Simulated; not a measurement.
# AsH2+ (triplet): trial inputs and their diagnosis at distance As1–H2 = 1.511 Å

2 inputs are run for AsH2+ (triplet) as typed; the log has to tell whether the result can be used and what must change.

Method: the settings change from run to run; program: unnamed code, Gaussian basis.

14 further runs of the same task are left out: 12 that didn't finish, 2 set aside as unsound or not needed.

### Step 1. The system

The geometry derives from a PBE0/def2-TZVP stationary point (not a proven minimum). One bond is set to the value named and the two fragments are kept rigid. No spin-orbit coupling is included. The filled d shell of As may be among the frozen orbitals whatever the setting's name suggests; the logs give the count.

3 atoms, charge 1, spin multiplicity 3.

Atoms are counted from 1 here; the program's logs count them from 0.

Bond lengths: As1–H2 1.511 Å, As1–H3 1.511 Å. Angles: H2–As1–H3 122.3°.

As a file:

```xyz
3
AsH2
As    0.0000   -0.0191    0.0000
H     0.0000    0.7098   -1.3240
H     0.0000    0.7098    1.3240
```

### Step 2. Try 1

Contents of in.yaml:

```yaml
crystal:
  periodic: [false, false, false]
  atoms:
    - {symbol: As, position_ang: [0.000000, -0.019098, 0.000000]}
    - {symbol: H, position_ang: [0.000000, 0.709797, -1.324011]}
    - {symbol: H, position_ang: [0.000000, 0.709797, 1.324011]}
basis:
  gaussian: {orbitals: cc-pVDZ}
total_charge: 1
magnetization: {spin_polarized: false, initial_magnetization: 2}
correlation: {method: sc_nevpt2, electrons: all, active_space: {window: {electrons: 6, orbitals: 4}, states: [{multiplicity: 3, weights: [1, 1]}]}}
multiplicity: 3
```

Run with:

```
dft run in.yaml --threads 1 --pin off --events-out ev --progress --plain --max-ram 2393MiB
```

Log:

```text
Error: YAML parse error: error: line 12 column 1: unknown field `multiplicity`, expected one of crystal, accuracy, basis, kpoints, hamiltonian, magnetization, projection, total_charge, correlation, batch, efield, external_charges, scf, relax, neb, saddle, md, ramp, phonons, dielectric, real_time, elastic, magnetic_configurations, gw, evaluate, workflow, output, checkpoint, execution
  --> <input>:12:1
   |
10 | magnetization: {spin_polarized: false, initial_magnetization: 2}
11 | correlation: {method: sc_nevpt2, electrons: all, active_space: {w…
12 | multiplicity: 3
   | ^ unknown field `multiplicity`, expected one of crystal, accuracy, basis, kpoints, hamiltonian, magnetization, projection, total_charge, correlation, batch, efield, external_charges, scf, relax, neb, saddle, md, ramp, phonons, dielectric, real_time, elastic, magnetic_configurations, gw, evaluate, workflow, output, checkpoint, execution
```

Wall time 0.03 s (1 thread of Intel Xeon at 2.50GHz, shared host).

Diagnosis: The run was refused. The input holds a key that the program doesn't read here. Cure: remove it or spell it as the reference does.

### Step 3. Try 2

Contents of in.yaml:

```yaml
crystal:
  periodic: [false, false, false]
  atoms:
    - {symbol: As, position_ang: [0.000000, -0.019098, 0.000000]}
    - {symbol: H, position_ang: [0.000000, 0.709797, -1.324011]}
    - {symbol: H, position_ang: [0.000000, 0.709797, 1.324011]}
basis:
  gaussian: {orbitals: 6-31G}
total_charge: 1
magnetization: {spin_polarized: false, initial_magnetization: 3}
correlation: {method: sc_nevpt2, electrons: outside_noble_gas, active_space: {window: {electrons: 6, orbitals: 8}}}
output: {forces: true}
```

Launched as before.

Log:

```text
Error: a molecule whose nuclei and cores have a total charge of 35 cannot have a net charge of 1 together with 3 unpaired electrons
```

Run time: 0.03 s. Hardware: 1 thread of Intel Xeon at 2.50GHz, shared host.

Diagnosis: The run was refused. The number of unpaired electrons doesn't fit the electron count. To mend it, make charge and initial_magnetization agree.

### Step 4. How the runs ended

| try | level | ended | cause | time |
| --- | --- | --- | --- | --- |
| 1 | NEVPT2(6,4)/cc-pVDZ | refused | the input holds a key that the program doesn't read here | 0.03 s |
| 2 | NEVPT2(6,8)/6-31G | refused | the number of unpaired electrons doesn't fit the electron count | 0.03 s |

2 refused.
